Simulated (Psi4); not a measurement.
**MoCl2O2 (SMILES O=[Mo](=O)(Cl)Cl): MP3/def2-SVP (core potential)**

Aim: the vertical singlet–triplet gap of MoCl2O2 at MP3/def2-SVP (core potential), from 2 runs. 

The calculation is run with Psi4 1.11.

23 further runs of the same task are left out: 23 that didn't finish.

### Step 1. The structure to begin with

The species is MoCl2O2 (5 atoms), meant as a singlet with charge 0. As SMILES, `O=[Mo](=O)(Cl)Cl`. Geometry: relaxed at PBE0-D4/def2-TZVP.

Bond lengths: O1–Mo2 1.663 Å, Mo2–O3 1.663 Å, Mo2–Cl4 2.242 Å, Mo2–Cl5 2.242 Å. Angles: O1–Mo2–O3 106.8°, O1–Mo2–Cl4 109.6°, O1–Mo2–Cl5 109.6°, O3–Mo2–Cl4 109.6°, O3–Mo2–Cl5 109.6°, Cl4–Mo2–Cl5 111.7°.

### Step 2. A single-point energy at MP3/def2-SVP (core potential)

Contents of cl2moo2.xyz:

```xyz
5
Cl2MoO2
O      0.160790    -0.193810     1.710330
Mo     0.067390    -0.061640     0.055230
O      1.227030    -1.074450    -0.573270
Cl    -1.960190    -0.720580    -0.637400
Cl     0.504990     2.050480    -0.554890
```

Contents of job.py:

```python
import psi4

psi4.set_memory(2200000000)
psi4.set_num_threads(1)
psi4.set_output_file('psi4.out', False)

with open('cl2moo2.xyz') as f:
    atoms = ''.join(f.readlines()[2:])
m = psi4.geometry('0 1\n' + atoms + 'symmetry c1\nno_reorient\nno_com')

psi4.set_options({
    'basis': 'def2-SVP',
    'puream': True,
    'e_convergence': 1e-09,
    'd_convergence': 1e-08,
    'scf_type': 'pk',
    'num_frozen_docc': 12,
    'mp_type': 'conv',
})

E, wfn = psi4.energy("mp3", molecule=m, return_wfn=True)
print('E =', round(E, 9))
```

Run with:

```sh
$ python job.py
```

psi4.out, shortened:

```text
[...]
    !!!  WARNING: ECP capability is in beta. Please check occupations closely.  !!!
[...]
  Running in c1 symmetry.
[...]
  Nuclear repulsion =  327.309723448332477
[...]
  Multiplicity = 1
[...]
  Nalpha       = 32
  Nbeta        = 32
[...]
    Number of basis functions: 95
[...]
   @RHF iter   1: -1135.23856714164117   -4.62492e-01   1.23792e-02 DIIS/ADIIS
[...]
   @RHF iter  19: -1135.91540013007170   -3.18323e-12   6.92817e-09 DIIS
[...]
    Orbital Energies [Eh]
    ---------------------
    Doubly Occupied:
       1A   -104.838727     2A   -104.838706     3A    -20.649611
       4A    -20.649610     5A    -10.602966     6A    -10.602961
       7A     -8.077181     8A     -8.077175     9A     -8.074772
      10A     -8.074764    11A     -8.074538    12A     -8.074534
      13A     -3.286664    14A     -2.146748    15A     -2.131113
      16A     -2.109420    17A     -1.287520    18A     -1.275969
      19A     -1.124933    20A     -1.118464    21A     -0.675637
      22A     -0.661742    23A     -0.626523    24A     -0.621084
      25A     -0.607755    26A     -0.571277    27A     -0.536830
      28A     -0.533150    29A     -0.519424    30A     -0.507875
      31A     -0.496986    32A     -0.491806
[...]
  @RHF Final Energy: -1135.91540013007170
   => Energetics <=
    Nuclear Repulsion Energy =            327.3097234483324769
    One-Electron Energy =               -2242.5173149894835660
    Two-Electron Energy =                 779.2921914110793296
    Total Energy =                      -1135.9154001300717027
[...]
 Multipole Moments:
 ------------------------------------------------------------------------------------
     Multipole            Electronic (a.u.)      Nuclear  (a.u.)        Total (a.u.)
 ------------------------------------------------------------------------------------
 L = 1.  Multiply by 2.5417464519 to convert [e a0] to [Debye]
 Dipole X            :         23.6087070          -23.9851221           -0.3764151
 Dipole Y            :        -21.5754854           21.9194247            0.3439393
 Dipole Z            :         19.3433108          -19.6516966           -0.3083859
 Magnitude           :                                                    0.5958896
[...]
	SCS-MP2 Total Energy (a.u.)        : -1136.96442530931267
	SOS-MP2 Total Energy (a.u.)        : -1136.92638427917427
[...]
	SOS-PI-MP2 Total Energy (a.u.)     : -1137.00415229064356
[...]
	MP2 Total Energy (a.u.)            : -1137.04050736959016
[...]
	SCS-MP3 Total Energy (a.u.)        : -1136.93043945393515
[...]
	MP3 Total Energy (a.u.)            : -1136.90456394807984
[...]
```

The script printed:

```text
E = -1136.904563948
```

Run time: 20 s. Hardware: 1 thread of Intel Xeon at 2.50GHz (Skylake/Cascade Lake), shared host; peak memory 0.65 GiB.

### Step 3. The triplet at the same level

Contents of calc.in:

```
memory 2200 mb

molecule geom {
  0 3
  O      0.160790    -0.193810     1.710330
  Mo     0.067390    -0.061640     0.055230
  O      1.227030    -1.074450    -0.573270
  Cl    -1.960190    -0.720580    -0.637400
  Cl     0.504990     2.050480    -0.554890
  symmetry c1
  no_reorient
  no_com
}

set basis def2-SVP
set reference uhf
set puream true
set e_convergence 1e-09
set d_convergence 1e-06
set scf_type pk
set num_frozen_docc 12
set maxiter 150
set mp_type conv
set guess sap
set orbital_optimizer_package ooo

e_tot, wfn = energy("mp3", return_wfn=True)
```

Run with:

```sh
$ psi4 -n 1 calc.in calc.out
```

calc.out, shortened:

```text
[...]
    !!!  WARNING: ECP capability is in beta. Please check occupations closely.  !!!
[...]
  Running in c1 symmetry.
[...]
  Nuclear repulsion =  327.309723448332477
[...]
  Multiplicity = 3
[...]
  Nalpha       = 33
  Nbeta        = 31
[...]
    Number of basis functions: 95
[...]
   @UHF iter   1: -1059.35915861633475   -1.05936e+03   1.57514e-01 ODA
[...]
   @UHF iter  22: -1135.84819287228629   -4.92491e-10   7.31758e-08 Converged
[...]
   @S^2 Observed:                2.195206348E+00
[...]
  @UHF Final Energy: -1135.84819287228811
   => Energetics <=
    Nuclear Repulsion Energy =            327.3097234483324769
    One-Electron Energy =               -2243.3628826909666714
    Two-Electron Energy =                 780.2049663703459146
    Total Energy =                      -1135.8481928722881094
  UHF NO Occupations:
  HONO-2 :   31  A 1.9086517
  HONO-1 :   32  A 1.0000000
[...]
 Multipole Moments:
 ------------------------------------------------------------------------------------
     Multipole            Electronic (a.u.)      Nuclear  (a.u.)        Total (a.u.)
 ------------------------------------------------------------------------------------
 L = 1.  Multiply by 2.5417464519 to convert [e a0] to [Debye]
 Dipole X            :         24.2264656          -23.9851221            0.2413435
 Dipole Y            :        -22.1400223           21.9194247           -0.2205976
 Dipole Z            :         19.8494278          -19.6516966            0.1977311
 Magnitude           :                                                    0.3821094
[...]
	SCS-MP2 Total Energy (a.u.)        : -1136.74463032736821
	SOS-MP2 Total Energy (a.u.)        : -1136.71353297454243
[...]
	SOS-PI-MP2 Total Energy (a.u.)     : -1136.78009759779275
[...]
	MP2 Total Energy (a.u.)            : -1136.80682503302000
[...]
	SCS-MP3 Total Energy (a.u.)        : -1136.73821260308569
[...]
	MP3 Total Energy (a.u.)            : -1136.78115413589035
[...]
```

Wall time 39 s (1 thread of Intel Xeon at 2.50GHz (Skylake/Cascade Lake), shared host); peak memory 0.63 GiB.

### Step 4. What came out

Level: MP3/def2-SVP (core potential), 12 core orbitals frozen.

| quantity | value |
| --- | --- |
| singlet: total energy | -1136.90456 Eh |
| singlet: HOMO energy (Hartree–Fock orbitals) | -13.38 eV |
| singlet: LUMO energy (Hartree–Fock orbitals) | -0.66 eV |
| singlet: HOMO–LUMO gap (Hartree–Fock orbitals) | 12.72 eV |
| singlet: correlation energy (12 core orbitals frozen) | -989.2 mEh |
| triplet: total energy | -1136.78115 Eh |
| triplet: HOMO energy (Hartree–Fock orbitals) (highest over α and β) | -10.52 eV |
| triplet: LUMO energy (Hartree–Fock orbitals) (lowest over α and β) | -1.46 eV |
| triplet: correlation energy (12 core orbitals frozen) | -933.0 mEh |
| triplet: ⟨S²⟩ of the reference determinant | 2.195 |
| vertical energy of the triplet above the singlet | 3.358 eV |

In words: At this shape the triplet lies 3.36 eV (324 kJ/mol) above the singlet. ⟨S²⟩ (triplet) is 2.20 where a pure triplet has 2.00: the reference is spin-contaminated.
